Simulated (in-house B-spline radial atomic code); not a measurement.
# Ts⁹⁹⁺: excited configurations

Wanted: excitation energies of Ts⁹⁹⁺ as differences of total energies (ΔSCF).

Program: in-house B-spline radial atomic code version 1. Level of theory: Dirac-Hartree-Fock, average of configuration, Fermi nucleus, basis-set limit. These are calculated values, not measurements, unless marked.

## 1. What is computed

| Item | Value |
| --- | --- |
| element | tennessine (Z = 117) |
| charge | +99 |
| electrons | 18 |
| configuration | [Ne] 3s2 3p6 |
| Hamiltonian | Dirac-Coulomb |
| nucleus | Fermi, rms radius 6.129 fm |

Outer shells as boxes (Hund's rule):

[Ne] 3s2 3p6
```
[Ne] core
3s [↑↓]
3p [↑↓][↑↓][↑↓]
```

The configuration is taken from the isoelectronic series, and need not be the lowest at this charge.

Settings, as recorded:

```ini
Z = 117
electrons = 18.0
configuration = [Ne] 3s2 3p6
hamiltonian = dirac
method = hf
spin_polarised = False
nucleus = fermi
rms_radius = 6.128898200322215
mass_number = 294
atomic_mass = 294.21084
speed_of_light = 137.035999084
```

This reference run was done before. Its total energy is -39032.044888 hartree, and its levels are (the highest eight at most):

```csv
orbital,occupation,energy (eV),<r> (bohr)
1s1/2,2,-227848.1,0.008985
2s1/2,2,-55604.4,0.03656
2p1/2,2,-54667.8,0.02787
2p3/2,4,-40440.9,0.04185
3s1/2,2,-21483.0,0.09430
3p1/2,2,-21071.0,0.08627
3p3/2,4,-17208.6,0.1081
```

## 2. Configuration [Ne] 3s2 3p5 6d1

Settings: those of step 1 with these lines changed.

```diff
@@ -2,3 +2,3 @@
 electrons = 18.0
-configuration = [Ne] 3s2 3p6
+configuration = [Ne] 3s2 3p5 6d1
 hamiltonian = dirac
```

The program writes no log. Results of the run, from its result record (rounded, main fields):

```text
{
  "status": "converged",
  "iterations": 7,
  "energy [hartree]": {"total": -38497.7920198, "kinetic": 64109.418035, "nuclear": -105053.366553, "coulomb": 2781.81517021, "exact_exchange": -335.658671904},
  "breit [hartree]": {"gaunt": 84.35781, "retardation": -7.12075, "frequency_dependence": -2.768785},
  "qed [hartree]": {"uehling": -42.98575, "wichmann_kroll": 2.767641},
  "recoil [hartree]": 0.03948613,
  "orbitals [hartree, bohr; first row names the columns]": [
    ["name", "occ", "eps", "<r>"],
    ["1s1/2", 2.0, -8384.4776, 0.0089833],
    ["2s1/2", 2.0, -2052.2365, 0.036537],
    ["2p1/2", 2.0, -2018.2153, 0.027867],
    ["2p3/2", 4.0, -1494.5507, 0.04185],
    ["3s1/2", 2.0, -795.04446, 0.094091],
    ["3p1/2", 1.6667, -780.70295, 0.08603],
    ["3p3/2", 3.3333, -638.07058, 0.10775],
    ["6d3/2", 0.4, -147.12922, 0.47802],
    ["6d5/2", 0.6, -144.26612, 0.48835]
  ],
  "sum_r [bohr^k]": {"-1": 899.2997, "1": 1.489125, "2": 0.3599478},
  "energy_minus_base [hartree]": 534.252868
}
```

Run time: 0.46 s. Hardware: 1 thread, shared host.

energy_minus_base is the energy less that of the reference run.

## 3. Configuration [Ne] 3s2 3p5 7f1

Settings: those of step 2 with these lines changed.

```diff
@@ -2,3 +2,3 @@
 electrons = 18.0
-configuration = [Ne] 3s2 3p5 6d1
+configuration = [Ne] 3s2 3p5 7f1
 hamiltonian = dirac
```

From the record:

```text
{
  "status": "converged",
  "iterations": 7,
  "energy [hartree]": {"total": -38456.5401747, "kinetic": 64063.6332869, "nuclear": -104953.897674, "coulomb": 2769.221506, "exact_exchange": -335.497293154},
  "breit [hartree]": {"gaunt": 84.27977, "retardation": -7.102576, "frequency_dependence": -2.767367},
  "qed [hartree]": {"uehling": -42.98688, "wichmann_kroll": 2.76771},
  "recoil [hartree]": 0.03950973,
  "orbitals [hartree, bohr; first row names the columns]": [
    ["name", "occ", "eps", "<r>"],
    ["1s1/2", 2.0, -8385.3346, 0.0089833],
    ["2s1/2", 2.0, -2053.027, 0.036536],
    ["2p1/2", 2.0, -2019.0297, 0.027865],
    ["2p3/2", 4.0, -1495.3205, 0.041847],
    ["3s1/2", 2.0, -795.6833, 0.094081],
    ["3p1/2", 1.6667, -781.35831, 0.08602],
    ["3p3/2", 3.3333, -638.68843, 0.10774],
    ["7f5/2", 0.42857, -104.59345, 0.6551],
    ["7f7/2", 0.57143, -103.83358, 0.66058]
  ],
  "sum_r [bohr^k]": {"-1": 898.4496, "1": 1.663039, "2": 0.585013},
  "energy_minus_base [hartree]": 575.504713
}
```

It took 0.44 s on 1 thread, shared host.

## 4. Run with [Ne] 3s2 3p5 5f1

Settings: those of step 3 with these lines changed.

```diff
@@ -2,3 +2,3 @@
 electrons = 18.0
-configuration = [Ne] 3s2 3p5 7f1
+configuration = [Ne] 3s2 3p5 5f1
 hamiltonian = dirac
```

From the record:

```text
{
  "status": "converged",
  "iterations": 7,
  "energy [hartree]": {"total": -38557.1848993, "kinetic": 64166.5381938, "nuclear": -105191.098395, "coulomb": 2803.11391374, "exact_exchange": -335.738611754},
  "breit [hartree]": {"gaunt": 84.29575, "retardation": -7.106508, "frequency_dependence": -2.766131},
  "qed [hartree]": {"uehling": -42.98585, "wichmann_kroll": 2.767644},
  "recoil [hartree]": 0.03970123,
  "orbitals [hartree, bohr; first row names the columns]": [
    ["name", "occ", "eps", "<r>"],
    ["1s1/2", 2.0, -8383.2993, 0.0089833],
    ["2s1/2", 2.0, -2050.9871, 0.036536],
    ["2p1/2", 2.0, -2016.9897, 0.027866],
    ["2p3/2", 4.0, -1493.2845, 0.041848],
    ["3s1/2", 2.0, -793.76538, 0.0941],
    ["3p1/2", 1.6667, -779.41976, 0.086038],
    ["3p3/2", 3.3333, -636.82536, 0.10777],
    ["5f5/2", 0.42857, -205.98341, 0.30221],
    ["5f7/2", 0.57143, -203.92052, 0.30635]
  ],
  "sum_r [bohr^k]": {"-1": 900.4769, "1": 1.309565, "2": 0.2002113},
  "energy_minus_base [hartree]": 474.859989
}
```

It took 0.38 s on 1 thread, shared host.

## 5. [Ne] 3s1 3p6 5g1

Settings: those of step 4 with these lines changed.

```diff
@@ -2,3 +2,3 @@
 electrons = 18.0
-configuration = [Ne] 3s2 3p5 5f1
+configuration = [Ne] 3s1 3p6 5g1
 hamiltonian = dirac
```

From the record:

```text
{
  "status": "converged",
  "iterations": 7,
  "energy [hartree]": {"total": -38444.4514679, "kinetic": 63708.599646, "nuclear": -104616.343569, "coulomb": 2794.67369379, "exact_exchange": -331.381238866},
  "breit [hartree]": {"gaunt": 84.31812, "retardation": -7.120474, "frequency_dependence": -2.886133},
  "qed [hartree]": {"uehling": -42.23163, "wichmann_kroll": 2.726894},
  "recoil [hartree]": 0.03859562,
  "orbitals [hartree, bohr; first row names the columns]": [
    ["name", "occ", "eps", "<r>"],
    ["1s1/2", 2.0, -8383.9208, 0.0089838],
    ["2s1/2", 2.0, -2051.0508, 0.03656],
    ["2p1/2", 2.0, -2017.7729, 0.027843],
    ["2p3/2", 4.0, -1493.855, 0.041805],
    ["3s1/2", 1.0, -794.91881, 0.094029],
    ["3p1/2", 2.0, -779.21206, 0.086003],
    ["3p3/2", 4.0, -636.26793, 0.10781],
    ["5g7/2", 0.44444, -202.44468, 0.26897],
    ["5g9/2", 0.55556, -201.34774, 0.27148]
  ],
  "sum_r [bohr^k]": {"-1": 895.5354, "1": 1.281625, "2": 0.1761136},
  "energy_minus_base [hartree]": 587.59342
}
```

Run time: 0.38 s. Hardware: 1 thread, shared host.

## 6. Configuration [Ne] 3s2 3p5 6p1

Settings: those of step 5 with these lines changed.

```diff
@@ -2,3 +2,3 @@
 electrons = 18.0
-configuration = [Ne] 3s1 3p6 5g1
+configuration = [Ne] 3s2 3p5 6p1
 hamiltonian = dirac
```

From the record:

```text
{
  "status": "converged",
  "iterations": 7,
  "energy [hartree]": {"total": -38506.6592643, "kinetic": 64140.676244, "nuclear": -105094.303597, "coulomb": 2782.74404928, "exact_exchange": -335.775960989},
  "breit [hartree]": {"gaunt": 84.45311, "retardation": -7.130914, "frequency_dependence": -2.778273},
  "qed [hartree]": {"uehling": -42.99742, "wichmann_kroll": 2.768576},
  "recoil [hartree]": 0.03946136,
  "orbitals [hartree, bohr; first row names the columns]": [
    ["name", "occ", "eps", "<r>"],
    ["1s1/2", 2.0, -8384.2515, 0.0089834],
    ["2s1/2", 2.0, -2052.194, 0.036538],
    ["2p1/2", 2.0, -2018.148, 0.027867],
    ["2p3/2", 4.0, -1494.528, 0.04185],
    ["3s1/2", 2.0, -795.0358, 0.094089],
    ["3p1/2", 1.6667, -780.70023, 0.086027],
    ["3p3/2", 3.3333, -638.06251, 0.10774],
    ["6p1/2", 0.33333, -164.32039, 0.44487],
    ["6p3/2", 0.66667, -149.2576, 0.49106]
  ],
  "sum_r [bohr^k]": {"-1": 899.6499, "1": 1.480544, "2": 0.3496641},
  "energy_minus_base [hartree]": 525.385624
}
```

Wall time 0.29 s (1 thread, shared host).

## 7. Energies above the reference

| net move | configuration | energy above the reference (eV) | largest <r> (bohr) |
| --- | --- | --- | --- |
| 3p → 5f | [Ne] 3s2 3p5 5f1 | 12921.6 | 0.306 |
| 3p → 6p | [Ne] 3s2 3p5 6p1 | 14296.5 | 0.491 |
| 3p → 6d | [Ne] 3s2 3p5 6d1 | 14537.8 | 0.488 |
| 3p → 7f | [Ne] 3s2 3p5 7f1 | 15660.3 | 0.661 |
| 3s → 5g | [Ne] 3s1 3p6 5g1 | 15989.2 | 0.271 |

Quantum defects of the promoted electron, δ = n − ζ/√(−2ε) with ζ = 100 and ε its orbital energy in hartree:

| promotion | δ |
| --- | --- |
| 3p → 5f | 0.059 |
| 3p → 6p | 0.307 |
| 3p → 6d | 0.136 |
| 3p → 7f | 0.072 |
| 3s → 5g | 0.023 |

What this shows: The lowest of them is 3p → 5f at 12921.6 eV and the highest 3s → 5g at 15989.2 eV. Of those tabulated, the defect is largest for 6p (0.31) and least for 5g (0.02); at this charge much of the defect is relativistic. Two partly filled shells share a symmetry and can mix in the average, which may lower the energy, for: 3p → 6p. These are averages over configurations, without correlation, not spectroscopic levels.
